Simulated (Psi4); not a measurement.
# CdH2OS (SMILES [OH][Cd][SH]): TPSS/def2-SVP (core potential)

Aim: the vertical singlet–triplet gap of CdH2OS at TPSS/def2-SVP (core potential), from 2 runs. 

Program for the calculation: Psi4 1.11.

### Step 1. Starting point

CdH2OS has 5 atoms, charge 0, and is taken as a singlet. SMILES: `[OH][Cd][SH]`. The shape comes from GFN2-xTB, which is rough for such elements, and wasn't checked as a minimum.

Bond lengths: O1–Cd2 1.951 Å, Cd2–S3 2.357 Å, O1–H4 0.961 Å, S3–H5 1.332 Å. Angles: O1–Cd2–S3 112.3°, Cd2–O1–H4 118.5°, Cd2–S3–H5 85.8°.

### Step 2. Energy and forces at TPSS/def2-SVP (core potential)

The input, cdh2os.json:

```json
{
 "schema_name": "qcschema_input",
 "schema_version": 1,
 "molecule": {
  "schema_name": "qcschema_molecule",
  "schema_version": 2,
  "symbols": ["O", "Cd", "S", "H", "H"],
  "geometry": [-0.1663148, -2.46153835, 1.06087335, -2.0078718, 0.41288626, -0.33145796, 0.70494343, 3.73239807, -1.54328263, -1.1053953, -3.93182087, 1.56182085, 2.57463846, 2.24807489, -0.7479536],
  "molecular_charge": 0,
  "molecular_multiplicity": 1,
  "fix_symmetry": "c1"
 },
 "driver": "gradient",
 "model": {
  "method": "tpss",
  "basis": "def2-SVP"
 },
 "keywords": {
  "reference": "rks",
  "puream": true,
  "e_convergence": 1e-09,
  "d_convergence": 1e-08,
  "scf_type": "pk",
  "dft_radial_points": 99,
  "dft_spherical_points": 590,
  "scf_properties": ["WIBERG_LOWDIN_INDICES", "LOWDIN_CHARGES", "DIPOLE"]
 }
}
```

Command:

```
$ psi4 --qcschema cdh2os.json -n 1 --memory 1600MB
```

stdout, shortened:

```text
[...]
    !!!  WARNING: ECP capability is in beta. Please check occupations closely.  !!!
[...]
  Running in c1 symmetry.
[...]
  Nuclear repulsion =  156.484600035469043
[...]
  Multiplicity = 1
[...]
  Nalpha       = 23
  Nbeta        = 23
[...]
    Number of basis functions: 73
[...]
   @RKS iter   1:  -641.72693537655186   -5.46727e-01   1.26164e-02 DIIS/ADIIS
[...]
   @RKS iter  14:  -642.11532606722676   -5.68434e-13   2.63186e-09 DIIS
[...]
    Orbital Energies [Eh]
    ---------------------
    Doubly Occupied:
       1A    -88.318328     2A    -18.869435     3A     -7.717311
       4A     -5.703478     5A     -5.700671     6A     -5.694033
       7A     -4.040675     8A     -2.577774     9A     -2.575962
      10A     -2.572873    11A     -0.863615    12A     -0.647770
      13A     -0.501657    14A     -0.486012    15A     -0.481358
      16A     -0.480133    17A     -0.479337    18A     -0.376263
      19A     -0.343736    20A     -0.278952    21A     -0.239836
      22A     -0.234633    23A     -0.205778
[...]
  @RKS Final Energy:  -642.11532606722676
   => Energetics <=
    Nuclear Repulsion Energy =            156.4846000354690432
    One-Electron Energy =               -1264.0575990889958575
    Two-Electron Energy =                 515.8947122975403090
    DFT Exchange-Correlation Energy =     -50.4370393112400990
    Empirical Dispersion Energy =           0.0000000000000000
    VV10 Nonlocal Energy =                  0.0000000000000000
    Total Energy =                       -642.1153260672267606
[...]
 Multipole Moments:
 ------------------------------------------------------------------------------------
     Multipole            Electronic (a.u.)      Nuclear  (a.u.)        Total (a.u.)
 ------------------------------------------------------------------------------------
 L = 1.  Multiply by 2.5417464519 to convert [e a0] to [Debye]
 Dipole X            :        -30.8167098           29.4583867           -1.3583230
 Dipole Y            :        -12.1395393           11.4325458           -0.7069935
 Dipole Z            :          2.7436568           -2.5674511            0.1762057
 Magnitude           :                                                    1.5414051
[...]
  -Total Gradient:
     Atom            X                  Y                   Z
    ------   -----------------  -----------------  -----------------
       1       -0.005877894889     0.016431155980    -0.007865412772
       2        0.000086129756    -0.013677812392     0.005885819263
       3        0.010997529986    -0.025881136336     0.012042407016
       4        0.004534474856     0.013562902143    -0.005141305519
       5       -0.009720152108     0.009512654354    -0.004892771252
[...]
```

The result, in JSON:

```text
{
 "driver": "gradient",
 "model": {
  "method": "tpss",
  "basis": "def2-SVP"
 },
 "success": true,
 "return_result": [-0.005877894888780655, 0.016431155979710066, -0.007865412771852306, 8.612975568977888e-05, -0.013677812392094396, 0.00588581926347365, 0.010997529985856638, -0.02588113633578029, 0.012042407015932163, 0.004534474856228293, 0.013562902142643996, -0.005141305519435563, -0.009720152108094737, 0.009512654353991984, -0.004892771252191383],
 "properties": {
  "calcinfo_nbasis": 73,
  "calcinfo_nmo": 73,
  "calcinfo_nalpha": 23,
  "calcinfo_nbeta": 23,
  "calcinfo_natom": 5,
  "nuclear_repulsion_energy": 156.48460003546904,
  "return_energy": -642.1153260672268,
  "return_gradient": [-0.005877894888780655, 0.016431155979710066, -0.007865412771852306, 8.612975568977888e-05, -0.013677812392094396, 0.00588581926347365, 0.010997529985856638, -0.02588113633578029, 0.012042407015932163, 0.004534474856228293, 0.013562902142643996, -0.005141305519435563, -0.009720152108094737, 0.009512654353991984, -0.004892771252191383],
  "scf_one_electron_energy": -1264.0575990889959,
  "scf_two_electron_energy": 515.8947122975403,
  "scf_xc_energy": -50.4370393112401,
  "scf_dipole_moment": [-1.3583230089589264, -0.7069935310474396, 0.17620571792837225],
  "scf_total_energy": -642.1153260672268,
  "scf_total_gradient": [-0.005877894888780655, 0.016431155979710066, -0.007865412771852306, 8.612975568977888e-05, -0.013677812392094396, 0.00588581926347365, 0.010997529985856638, -0.02588113633578029, 0.012042407015932163, 0.004534474856228293, 0.013562902142643996, -0.005141305519435563, -0.009720152108094737, 0.009512654353991984, -0.004892771252191383],
  "scf_iterations": 14
 }
}
```

It took 26 s on 1 thread of Intel Xeon 6975P-C (Granite Rapids), shared host; peak memory 0.82 GiB.

### Step 3. The triplet: a single-point energy at UTPSS/def2-SVP (core potential)

The input, cdh2os.xyz:

```xyz
5
CdH2OS
O     -0.088010    -1.302590     0.561390
Cd    -1.062520     0.218490    -0.175400
S      0.373040     1.975100    -0.816670
H     -0.584950    -2.080630     0.826480
H      1.362440     1.189630    -0.395800
```

The input, cdh2os.py:

```python
import psi4

psi4.set_memory(1600000000)
psi4.set_num_threads(1)
psi4.set_output_file('cdh2os.out', False)

with open('cdh2os.xyz') as f:
    atoms = ''.join(f.readlines()[2:])
mol = psi4.geometry('0 3\n' + atoms + 'symmetry c1')

options = {'basis': 'def2-SVP', 'reference': 'uks', 'puream': True, 'e_convergence': 1e-09, 'd_convergence': 1e-08, 'scf_type': 'pk', 'dft_radial_points': 99, 'dft_spherical_points': 590, 'maxiter': 200}
psi4.set_options(options)

energy_value, wavefunction = psi4.energy('TPSS', molecule=mol, return_wfn=True)
psi4.oeprop(wavefunction, 'QUADRUPOLE', 'DIPOLE', 'MAYER_INDICES', title='TPSS')
print(f'total energy {energy_value:.8f} hartree = {energy_value * 27.211386:.5f} eV')
for k, v in sorted(psi4.core.scalar_variables().items()):
    print(f'{k:45s} {v:18.10f}')
```

Command:

```
$ python cdh2os.py
```

cdh2os.out, shortened:

```text
[...]
    !!!  WARNING: ECP capability is in beta. Please check occupations closely.  !!!
[...]
  Running in c1 symmetry.
[...]
  Nuclear repulsion =  156.484599865656065
[...]
  Multiplicity = 3
[...]
  Nalpha       = 24
  Nbeta        = 22
[...]
    Number of basis functions: 73
[...]
   @UKS iter   1:  -641.68314027371162   -4.64074e-01   1.18673e-02 ADIIS/DIIS
[...]
   @UKS iter  22:  -642.02633902531727   -2.03499e-11   9.95026e-09 DIIS
[...]
   @S^2 Observed:                2.005486194E+00
[...]
  @UKS Final Energy:  -642.02633902531727
   => Energetics <=
    Nuclear Repulsion Energy =            156.4845998656560653
    One-Electron Energy =               -1263.2433320998211457
    Two-Electron Energy =                 515.1213362493631394
    DFT Exchange-Correlation Energy =     -50.3889430405152652
    Empirical Dispersion Energy =           0.0000000000000000
    VV10 Nonlocal Energy =                  0.0000000000000000
    Total Energy =                       -642.0263390253172702
[...]
 Multipole Moments:
 ------------------------------------------------------------------------------------
     Multipole            Electronic (a.u.)      Nuclear  (a.u.)        Total (a.u.)
 ------------------------------------------------------------------------------------
 L = 1.  Multiply by 2.5417464519 to convert [e a0] to [Debye]
 Dipole X            :        -29.0415519           29.4583868            0.4168349
 Dipole Y            :        -11.7267919           11.4325457           -0.2942462
 Dipole Z            :          2.7180507           -2.5674511            0.1505996
 Magnitude           :                                                    0.5319890
 L = 2.  Multiply by 1.3450342976 to convert [e a0^2] to [Debye ang]
 Quadrupole XX       :       -128.9619326           97.5634241          -31.3985086
 Quadrupole XY       :        -74.1653790           75.3628428            1.1974638
[...]
```

Standard output:

```text
total energy -642.02633903 hartree = -17470.42653 eV
CURRENT ENERGY                                   -642.0263390253
CURRENT REFERENCE ENERGY                         -642.0263390253
DD SOLVATION ENERGY                                 0.0000000000
DFT FUNCTIONAL TOTAL ENERGY                      -642.0263390253
DFT TOTAL ENERGY                                 -642.0263390253
DFT VV10 ENERGY                                     0.0000000000
DFT XC ENERGY                                     -50.3889430405
GRID ELECTRONS ALPHA                               23.9999999961
GRID ELECTRONS BETA                                22.0000001557
GRID ELECTRONS TOTAL                               46.0000001517
NUCLEAR REPULSION ENERGY                          156.4845998657
ONE-ELECTRON ENERGY                             -1263.2433320998
PCM POLARIZATION ENERGY                             0.0000000000
PE ENERGY                                           0.0000000000
SCF ITERATION ENERGY                             -642.0263390253
SCF ITERATIONS                                     22.0000000000
SCF TOTAL ENERGY                                 -642.0263390253
TWO-ELECTRON ENERGY                               515.1213362494
XC GRID RADIAL POINTS                              99.0000000000
XC GRID SPHERICAL POINTS                          590.0000000000
XC GRID TOTAL POINTS                           278258.0000000000
```

Wall time 50 s (1 thread of Intel Xeon 6975P-C (Granite Rapids), shared host); peak memory 0.83 GiB.

### Step 4. Summary of results

Level: TPSS/def2-SVP (core potential).

| quantity | value |
| --- | --- |
| singlet: total energy | -642.11533 Eh |
| singlet: dipole moment | 3.92 D |
| singlet: HOMO energy | -5.60 eV |
| singlet: LUMO energy | -3.46 eV |
| singlet: HOMO–LUMO gap | 2.14 eV |
| singlet: largest force on an atom | 1.573 eV/Å |
| triplet: total energy | -642.02634 Eh |
| triplet: dipole moment | 1.35 D |
| triplet: HOMO energy (highest over α and β) | -3.58 eV |
| triplet: ⟨S²⟩ | 2.005 |
| vertical energy of the triplet above the singlet | 2.421 eV |

**Reading.** At this shape the triplet lies 2.42 eV (234 kJ/mol) above the singlet. The largest force (singlet) is 1.57 eV/Å: the shape isn't a stationary point for this species at this level.
